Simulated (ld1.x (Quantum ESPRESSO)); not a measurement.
# A TM potential for neodymium, from input to tests

Aim: build the potential from the settings below, then test how well it stands in for the atom: other configurations, scattering, ghost states and the plane-wave cutoff that it needs.

The numbers are computed with ld1.x (Quantum ESPRESSO) 7.5 (PBE, scalar-relativistic, spin-unpolarised reference atom).

## (1) Settings

Typed settings, in words:

```json
{
 "element": "neodymium (Nd, Z = 60)",
 "type": "norm-conserving Troullier–Martins (Kleinman–Bylander form)",
 "frozen core": "[Xe]",
 "valence charge": "6",
 "reference configuration": "4f4 5d0 6s2 6p0",
 "partial waves": "6p (bound, empty): rc 4.20 bohr; 5d (bound, empty): rc 2.40 bohr; 4f (bound): rc 1.70 bohr; 6s (bound): rc 2.80 bohr",
 "local potential": "the s channel",
 "core correction": "a·sin(br)/r model core inside 1.55 bohr"
}
```

The outer shells as boxes (Hund's rule for the drawing; the calculation is spin-unpolarised):

```
[Xe] core
4f [↑ ][↑ ][↑ ][↑ ][  ][  ][  ]
5d [  ][  ][  ][  ][  ]
6s [↑↓]
6p [  ][  ][  ]
```

## (2) Generation

Nd.in

```
 &input
   title='Nd', zed=60., rel=1, dft='PBE', iswitch=3,
   config='[Xe] 4f4 5d0 6s2 6p0',
   nld=4, rlderiv=4.55, eminld=-2.0, emaxld=5.0, deld=0.02
 /
 &inputp
   pseudotype=2, tm=.true., lloc=0,
   nlcc=.true., rcore=1.55,
   file_pseudopw='Nd.UPF', file_wfcaegen='ae.wfc', file_wfcncgen='nc.wfc', file_beta='beta', file_chi='chi'
 /
4
6P  2  1   0.00   0.00  4.20  4.20  0.0
5D  3  2   0.00   0.00  2.40  2.40  0.0
4F  4  3   4.00   0.00  1.70  1.70  0.0
6S  1  0   2.00   0.00  2.80  2.80  0.0
 &test
   configts(1)='4f4 5d0 6s2 6p0'
 /
```

Run with:

```
$ ld1.x < Nd.in > Nd.out
```

The output, Nd.out (without the banner and most projector matrices):

```text
     Program LD1 v.7.5
     --------------------------- All-electron run ----------------------------

     Nd
     scalar relativistic calculation

     atomic number is 60.00
     dft =PBE   lsd =0 sic =0 latt =0  beta=0.20 tr2=1.0E-14
     Exchange-correlation= PBE
                           (   1   4   3   4   0   0   0)
     mesh =1257 r(mesh) = 100.04854 a.u. xmin = -7.00 dx = 0.01250
     1 Ry =  13.60569312 eV, c = 137.03599908

     n l     nl                  e(Ry)          e(Ha)          e(eV)
     1 0     1S 1( 2.00)     -3190.1189     -1595.0594    -43403.7785
     2 0     2S 1( 2.00)      -515.9784      -257.9892     -7020.2431
     2 1     2P 1( 6.00)      -461.2298      -230.6149     -6275.3515
     3 0     3S 1( 2.00)      -111.9436       -55.9718     -1523.0700
     3 1     3P 1( 6.00)       -94.6801       -47.3401     -1288.1884
     4 0     4S 1( 2.00)       -22.2614       -11.1307      -302.8824
     4 1     4P 1( 6.00)       -16.6084        -8.3042      -225.9694
     3 2     3D 1(10.00)       -70.7413       -35.3706      -962.4844
     5 0     5S 1( 2.00)        -2.9740        -1.4870       -40.4628
     5 1     5P 1( 6.00)        -1.6235        -0.8117       -22.0885
     4 2     4D 1(10.00)        -8.5754        -4.2877      -116.6739
     4 3     4F 1( 4.00)        -0.1287        -0.0644        -1.7511
     5 2     5D 1( 0.00)        -0.1409        -0.0705        -1.9173
     6 0     6S 1( 2.00)        -0.2574        -0.1287        -3.5017
     6 1     6P 1( 0.00)        -0.0905        -0.0453        -1.2318

     final scf error:  2.0E-15 reached in  33 iterations

     Etot =  -19247.976099 Ry,   -9623.988049 Ha, -261882.056035 eV

     Ekin =   20487.125564 Ry,   10243.562782 Ha,  278741.543393 eV
     Encl =  -46749.361189 Ry,  -23374.680594 Ha, -636057.462031 eV
     Eh   =    7458.516287 Ry,    3729.258143 Ha,  101478.283748 eV
     Exc  =    -444.256760 Ry,    -222.128380 Ha,   -6044.421145 eV

     normalization and overlap integrals

     s(1S/1S) =  1.000000  <r> =   0.0236  <r2> =    0.0008  r(max) =   0.0151
     s(2S/2S) =  1.000000  <r> =   0.1010  <r2> =    0.0120  r(max) =   0.0857
     s(2P/2P) =  1.000000  <r> =   0.0888  <r2> =    0.0096  r(max) =   0.0693
     s(3S/3S) =  1.000000  <r> =   0.2663  <r2> =    0.0810  r(max) =   0.2449
     s(3P/3P) =  1.000000  <r> =   0.2645  <r2> =    0.0811  r(max) =   0.2389
     s(4S/4S) =  1.000000  <r> =   0.6073  <r2> =    0.4161  r(max) =   0.5659
     s(4P/4P) =  1.000000  <r> =   0.6431  <r2> =    0.4703  r(max) =   0.5875
     s(3D/3D) =  1.000000  <r> =   0.2417  <r2> =    0.0688  r(max) =   0.1956
     s(5S/5S) =  1.000000  <r> =   1.4729  <r2> =    2.4409  r(max) =   1.3240
     s(5P/5P) =  1.000000  <r> =   1.7289  <r2> =    3.3995  r(max) =   1.5003
     s(4D/4D) =  1.000000  <r> =   0.7070  <r2> =    0.5802  r(max) =   0.6176
     s(4F/4F) =  1.000001  <r> =   1.1296  <r2> =    1.8440  r(max) =   0.6657
     s(5D/5D) =  1.000000  <r> =   3.3226  <r2> =   13.7749  r(max) =   2.2382
     s(6S/6S) =  1.000000  <r> =   4.4360  <r2> =   22.3352  r(max) =   3.7835
     s(6P/6P) =  1.000000  <r> =   6.1391  <r2> =   43.2793  r(max) =   5.0438

     ------------------------ End of All-electron run ------------------------

     --------------------- Generating NC pseudopotential ---------------------

      Generating local pot.: lloc=0, matching radius rcloc =   2.8000

      Computing core charge for nlcc:

       r > 1.56 : true rho core
       r < 1.56 : rho core = a sin(br)/r    a=   6.08  b=   1.51

      Integrated core pseudo-charge :  10.65

      Wfc   6P  rcut= 4.181  Using Troullier-Martins method

      Wfc   5D  rcut= 2.412  Using Troullier-Martins method

      Wfc   4F  rcut= 1.700  Using Troullier-Martins method

     ------------------- End of pseudopotential generation -------------------

     [... the all-electron block is printed once more ...]


     Computing logarithmic derivative in   4.53545
     Computing logarithmic derivative in   4.53545
     Computing the partial wave expansion
       no projector for channel:   0
     R is outside the sphere for l=    1 j= 0.00
     R is outside the sphere for l=    2 j= 0.00
     R is outside the sphere for l=    3 j= 0.00

     ---------------------- Testing the pseudopotential ----------------------

     Nd
     scalar relativistic calculation

     atomic number is 60.00   valence charge is  6.00
     dft =PBE   lsd =0 sic =0 latt =0  beta=0.20 tr2=1.0E-14
     mesh =1257 r(mesh) = 100.04854 xmin = -7.00 dx = 0.01250

     n l     nl             e AE (Ry)        e PS (Ry)    De AE-PS (Ry)
     4 3     4F   1( 4.00)       -0.12871       -0.12871       -0.00000
     3 2     5D   1( 0.00)       -0.14092       -0.14092       -0.00000
     1 0     6S   1( 2.00)       -0.25737       -0.25737       -0.00000
     2 1     6P   1( 0.00)       -0.09054       -0.09054       -0.00000

     eps = 8.1E-15  iter = 14

     Etot =  -19247.976099 Ry,   -9623.988049 Ha, -261882.056035 eV
     Etotps =   -29.152779 Ry,     -14.576390 Ha,    -396.643771 eV

     Ekin =      72.780524 Ry,      36.390262 Ha,     990.229469 eV
     Encl =     -31.924123 Ry,     -15.962061 Ha,    -434.349816 eV
     Ehrt =      17.633809 Ry,       8.816905 Ha,     239.920195 eV
     Ecxc =     -18.582045 Ry,      -9.291023 Ha,    -252.821608 eV
     (Ecc =     -11.121828 Ry,      -5.560914 Ha,    -151.320178 eV)
     Epseu=     -69.060944 Ry,     -34.530472 Ha,    -939.622011 eV

     ---------------------- End of pseudopotential test ----------------------
```

Wall time 2.2 s (1 thread of Neoverse-V1, shared host). (Generation and the later configuration tests together.)

All-electron and pseudo partial waves u(r) = r·R(r), from the program's wave files:

```tsv
r (bohr)	4f AE	4f PS
0.210	0.2928	0.0357
0.420	0.7853	0.3724
0.630	0.9508	0.9113
0.840	0.9072	1.0938
1.050	0.7978	0.9234
1.260	0.6823	0.7151
1.470	0.5778	0.5799
1.680	0.4877	0.4877
1.890	0.4119	0.4119
2.100	0.3489	0.3489
2.310	0.2967	0.2967
2.520	0.2538	0.2538
2.730	0.2183	0.2183
2.940	0.1889	0.1889
3.150	0.1646	0.1646
3.360	0.1443	0.1443
3.570	0.1272	0.1272
3.780	0.1127	0.1127
3.990	0.1003	0.1003
4.200	0.0895	0.0895
4.410	0.0802	0.0802
4.620	0.0719	0.0719
4.830	0.0647	0.0647
5.040	0.0582	0.0582
5.250	0.0524	0.0524
5.460	0.0473	0.0473
```

## (3) Transferability test

Nd.test.in

```
 &input
   title='Nd', zed=60., rel=1, dft='PBE', iswitch=2,
   config='[Xe] 4f4 5d0 6s2 6p0'
 /
 &test
   file_pseudo='Nd.UPF', nconf=8,
   configts(1)='4f4 5d0 6s2 6p0',
   configts(2)='4f4 5d0 6s1 6p0',
   configts(3)='4f4 5d0 6s0 6p0',
   configts(4)='4f3 5d0 6s0 6p0',
   configts(5)='4f3 5d0 6s2 6p0',
   configts(6)='4f4 5d0 6s0 6p1',
   configts(7)='4f4 5d0 6s1 6p1',
   configts(8)='4f2 5d0 6s0 6p0'
 /
```

Run with:

```
$ ld1.x < Nd.test.in > Nd.test.out
```

Nd.test.out, the pseudopotential blocks, each with the warnings that came before it:

```text
     ---------------------- Testing the pseudopotential ----------------------

     Nd
     scalar relativistic calculation

     atomic number is 60.00   valence charge is  6.00
     dft =PBE   lsd =0 sic =0 latt =0  beta=0.20 tr2=1.0E-14
     mesh =1257 r(mesh) = 100.04854 xmin = -7.00 dx = 0.01250

     n l     nl             e AE (Ry)        e PS (Ry)    De AE-PS (Ry)
     4 3     4F   1( 4.00)       -0.12871       -0.12871       -0.00000
     3 2     5D   1( 0.00)       -0.14092       -0.14092       -0.00000
     1 0     6S   1( 2.00)       -0.25737       -0.25737       -0.00000
     2 1     6P   1( 0.00)       -0.09054       -0.09054       -0.00000

     eps = 3.0E-15  iter = 15

     Etot =  -19247.976098 Ry,   -9623.988049 Ha, -261882.056035 eV
     Etotps =   -29.152779 Ry,     -14.576390 Ha,    -396.643767 eV

     Ekin =      72.780523 Ry,      36.390262 Ha,     990.229465 eV
     Encl =     -31.924122 Ry,     -15.962061 Ha,    -434.349810 eV
     Ehrt =      17.633809 Ry,       8.816904 Ha,     239.920188 eV
     Ecxc =     -18.582045 Ry,      -9.291023 Ha,    -252.821606 eV
     (Ecc =     -11.121828 Ry,      -5.560914 Ha,    -151.320178 eV)
     Epseu=     -69.060943 Ry,     -34.530472 Ha,    -939.622003 eV

     ---------------------- End of pseudopotential test ----------------------

     ---------------------- Testing the pseudopotential ----------------------

     Nd
     [...]
     n l     nl             e AE (Ry)        e PS (Ry)    De AE-PS (Ry)
     4 3     4F   1( 4.00)       -0.56207       -0.56022       -0.00185
     3 2     5D   1( 0.00)       -0.53759       -0.53761        0.00002
     1 0     6S   1( 1.00)       -0.60255       -0.60311        0.00055
     2 1     6P   1( 0.00)       -0.38499       -0.38506        0.00007

     eps = 2.9E-15  iter = 10

     Etot =  -19247.549946 Ry,   -9623.774973 Ha, -261876.257938 eV
     Etotps =   -28.726414 Ry,     -14.363207 Ha,    -390.842773 eV
     dEtot_ae =       0.426152 Ry
     dEtot_ps =       0.426365 Ry,   Delta E=      -0.000213 Ry

     [...]
     ---------------------- End of pseudopotential test ----------------------

     ---------------------- Testing the pseudopotential ----------------------

     Nd
     [...]
     n l     nl             e AE (Ry)        e PS (Ry)    De AE-PS (Ry)
     4 3     4F   1( 4.00)       -1.07123       -1.09248        0.02125  !
     3 2     5D   1( 0.00)       -0.99726       -1.00806        0.01080  !
     1 0     6S   1( 0.00)       -0.98448       -0.99647        0.01199  !
     2 1     6P   1( 0.00)       -0.70745       -0.71542        0.00798  !

     eps = 1.6E-16  iter =  7

     Etot =  -19246.757139 Ry,   -9623.378569 Ha, -261865.471244 eV
     Etotps =   -27.929395 Ry,     -13.964698 Ha,    -379.998778 eV
     dEtot_ae =       1.218960 Ry
     dEtot_ps =       1.223384 Ry,   Delta E=      -0.004425 Ry

     [...]
     ---------------------- End of pseudopotential test ----------------------

     Warning: n=1, l=0 expected 0 nodes, found 1
     Warning: n=4, l=3 expected 0 nodes, found 1
     ---------------------- Testing the pseudopotential ----------------------

     Nd
     [...]
     n l     nl             e AE (Ry)        e PS (Ry)    De AE-PS (Ry)
     4 3     4F   1( 3.00)       -2.26253       -2.54898        0.28646  !
     3 2     5D   1( 0.00)       -1.77290       -1.87143        0.09853  !
     1 0     6S   1( 0.00)       -1.56798       -1.86716        0.29918  !
     2 1     6P   1( 0.00)       -1.21126       -1.24640        0.03513  !

     eps = 5.3E-18  iter =  7

     Etot =  -19245.107187 Ry,   -9622.553593 Ha, -261843.022501 eV
     Etotps =   -26.127554 Ry,     -13.063777 Ha,    -355.483482 eV
     dEtot_ae =       2.868912 Ry
     dEtot_ps =       3.025225 Ry,   Delta E=      -0.156313 Ry

     [...]
     ---------------------- End of pseudopotential test ----------------------

     ---------------------- Testing the pseudopotential ----------------------

     Nd
     [...]
     n l     nl             e AE (Ry)        e PS (Ry)    De AE-PS (Ry)
     4 3     4F   1( 3.00)       -1.12236       -1.10346       -0.01890  !
     3 2     5D   1( 0.00)       -0.73900       -0.70584       -0.03316  !
     1 0     6S   1( 2.00)       -0.71219       -0.70613       -0.00606  !
     2 1     6P   1( 0.00)       -0.45753       -0.42417       -0.03336  !

     eps = 4.6E-15  iter = 17

     Etot =  -19247.374456 Ry,   -9623.687228 Ha, -261873.870276 eV
     Etotps =   -28.525650 Ry,     -14.262825 Ha,    -388.111240 eV
     dEtot_ae =       0.601642 Ry
     dEtot_ps =       0.627129 Ry,   Delta E=      -0.025487 Ry

     [...]
     ---------------------- End of pseudopotential test ----------------------

     BEWARE! Errors in PS-KS equations
     ---------------------- Testing the pseudopotential ----------------------

     Nd
     [...]
     n l     nl             e AE (Ry)        e PS (Ry)    De AE-PS (Ry)
     4 3     4F   1( 4.00)       -0.64523       -0.66594        0.02071  !
     3 2     5D   1( 0.00)       -0.60250       -0.60954        0.00704  !
     1 0     6S   1( 0.00)       -0.65042       -0.65408        0.00366
     2 1     6P   1( 1.00)       -0.43113       -0.43116        0.00003

     eps = 3.1E-15  iter = 10

     Etot =  -19247.331379 Ry,   -9623.665690 Ha, -261873.284183 eV
     Etotps =   -28.505864 Ry,     -14.252932 Ha,    -387.842040 eV
     dEtot_ae =       0.644719 Ry
     dEtot_ps =       0.646915 Ry,   Delta E=      -0.002196 Ry

     [...]
     ---------------------- End of pseudopotential test ----------------------

     ---------------------- Testing the pseudopotential ----------------------

     Nd
     [...]
     n l     nl             e AE (Ry)        e PS (Ry)    De AE-PS (Ry)
     4 3     4F   1( 4.00)       -0.21554       -0.22369        0.00815  !
     3 2     5D   1( 0.00)       -0.20814       -0.21040        0.00226
     1 0     6S   1( 1.00)       -0.30609       -0.30659        0.00050
     2 1     6P   1( 1.00)       -0.13081       -0.13035       -0.00046

     eps = 4.6E-15  iter = 16

     Etot =  -19247.805062 Ry,   -9623.902531 Ha, -261879.728970 eV
     Etotps =   -28.981253 Ry,     -14.490626 Ha,    -394.310034 eV
     dEtot_ae =       0.171036 Ry
     dEtot_ps =       0.171526 Ry,   Delta E=      -0.000490 Ry

     [...]
     ---------------------- End of pseudopotential test ----------------------

     ---------------------- Testing the pseudopotential ----------------------

     Nd
     [...]
     n l     nl             e AE (Ry)        e PS (Ry)    De AE-PS (Ry)
     4 3     4F   1( 2.00)       -3.65761       -4.15168        0.49407  !
     3 2     5D   1( 0.00)       -2.66043       -2.84746        0.18703  !
     1 0     6S   1( 0.00)       -2.22869       -2.22869        0.00000
     2 1     6P   1( 0.00)       -1.79880       -1.89283        0.09403  !

     eps = 2.4E-18  iter =  7

     Etot =  -19242.158684 Ry,   -9621.079342 Ha, -261802.906073 eV
     Etotps =   -22.784892 Ry,     -11.392446 Ha,    -310.004252 eV
     dEtot_ae =       5.817415 Ry
     dEtot_ps =       6.367887 Ry,   Delta E=      -0.550472 Ry

     [...]
     ---------------------- End of pseudopotential test ----------------------
```

1 test gave no usable energy difference (4f4 5d0 6s0 6p1).

The tests as a table, with energies relative to 4f4 5d0 6s2 6p0. A star marks tests that logged a warning.

```tsv
valence configuration	charge	ΔE all-electron (eV)	error AE − PS (meV)
4f4 5d0 6s1 6p0	+1	5.798	-2.9
4f4 5d0 6s0 6p0	+2	16.585	-60
4f3 5d0 6s0 6p0 *	+3	39.034	-2127
4f3 5d0 6s2 6p0	+1	8.186	-347
4f4 5d0 6s1 6p1	0	2.327	-6.7
4f2 5d0 6s0 6p0	+4	79.150	-7490
```

## (4) Does it scatter like the atom?

Taken from the files of the generation run. The phase is arctan(r·u′/u) with u = r·R, unwrapped, with energies in Ry. A pole is an energy at which the radial function vanishes at the test radius. The pseudo phase is shifted by a multiple of π to meet the all-electron one at the reference energy. Levels narrower than the energy grid can be missing from the poles. The last column is the largest difference on the grid between −1 and +1 Ry.

| channel | radius (bohr) | reference (Ry) | poles AE | poles PS | window around the reference with phases within 0.05 rad (Ry) | largest difference near zero (rad) |
| --- | --- | --- | --- | --- | --- | --- |
| s | 4.54 | -0.26 | 0.30, 3.18 | 0.24, 1.06, 3.92 | below 0.4 | 2.802 |
| p | 4.54 | -0.09 | -1.61, 0.87, 3.94 | 0.79, 3.37 | -1.6 to 1.3 | 0.025 |
| d | 4.54 | -0.14 | 0.02, 2.00 | 0.03, 2.26 | below 0.6 | 0.367 |
| f | 4.54 | -0.13 | -0.13, 1.46, 3.81 | -0.13, 1.96 | below 0.3 | 0.524 |

Phases (rad) along the scan:

```tsv
E (Ry)	s AE	s PS	f AE	f PS
-2.00	1.394	1.393	1.424	1.424
-1.52	1.357	1.356	1.406	1.406
-1.04	1.280	1.278	1.379	1.379
-0.56	0.966	0.961	1.331	1.333
-0.08	-1.269	-1.274	-1.827	-1.819
0.40	-1.608	-1.659	-2.257	-2.158
0.88	-1.764	-4.566	-4.281	-3.901
1.36	-2.219	-4.822	-4.677	-4.550
1.84	-4.275	-5.062	-4.836	-4.691
2.32	-4.580	-6.981	-5.282	-4.770
2.80	-4.670	-7.662	-7.545	-4.855
3.28	-4.723	-7.781	-7.770	-5.045
3.76	-4.770	-7.838	-7.848	-6.561
4.24	-4.834	-7.884	-7.907	-7.596
4.72	-4.990	-7.940	-7.991	-7.740
```

## (5) Cutoff and ghost test in a Bessel basis

This step uses the generator's waves and projectors in a separate script. Basis: spherical Bessel functions vanishing at 20 bohr, q² up to the cutoff; potential fixed at the reference.

All-electron valence levels (Ry): 6p -0.0905, 5d -0.1409, 4f -0.1287, 6s -0.2574. The lowest levels of each channel (Ry) by cutoff; the last column sums, over occupied levels, occupation times the distance from the level at 400 Ry. A positive value at high cutoff is not a bound level.

```tsv
cutoff (Ry)	p #1	d #1	f #1	s #1	Σ f·Δε (mRy)
8	-0.0905	-0.1160	0.0892	-0.2549	876.6
18	-0.0905	-0.1409	0.0892	-0.2571	872.2
30	-0.0905	-0.1409	0.0892	-0.2573	871.8
50	-0.0905	-0.1409	0.0891	-0.2574	871.5
70	-0.0905	-0.1409	0.0890	-0.2574	871.0
110	-0.0905	-0.1409	-0.1143	-0.2574	57.6
140	-0.0905	-0.1409	-0.1281	-0.2574	2.4
160	-0.0905	-0.1409	-0.1284	-0.2574	1.2
200	-0.0905	-0.1409	-0.1286	-0.2574	0.6
260	-0.0905	-0.1409	-0.1287	-0.2574	0.0
400	-0.0905	-0.1409	-0.1287	-0.2574	0.0
```

The sum stays within 10 mRy from 140 Ry and within 1 mRy from 200 Ry. The sum leaves out empty levels, which can need more. Ghost test: no level below the all-electron spectrum of its channel (p, d, f, s tested).

## (6) What came out

| quantity | value |
| --- | --- |
| cutoffs for 10 and 1 mRy, occupied levels | 140 Ry and 200 Ry |
| bound ghosts | none found |
| largest test error (AE − PS) | -7490 meV, for 4f2 5d0 6s0 6p0 (1 test unsolved) |
| largest phase difference near zero energy, channels read | 2.802 rad |

What this shows: The worst unpolarised test, 4f2 5d0 6s0 6p0, is off by 7490 meV on 79.1 eV; by total energies transferability rates as poor. That test lies far up in energy; among those under 40 eV, nearer to bonding, the largest error is 2127 meV. Of the tests 1 gave no usable energy difference, which is a warning in itself. It counts as very hard, with 140 Ry needed at the looser tolerance. The slowest occupied level is 4f: taken alone it needs 140 Ry to come within 1 mRy, against 15 Ry for 6s. It is free of bound ghosts as far as tested. Of the channels read, s scatters worst near zero energy, by up to 2.80 rad. A step near π is an extra or missing state, not a misfit of shape. The pseudo curves have a pole with no partner nearby in the atom's: s at 1.06 Ry. At positive energy that is a spurious or a displaced resonance. These are tests on the free atom; a crystal test is still owed.
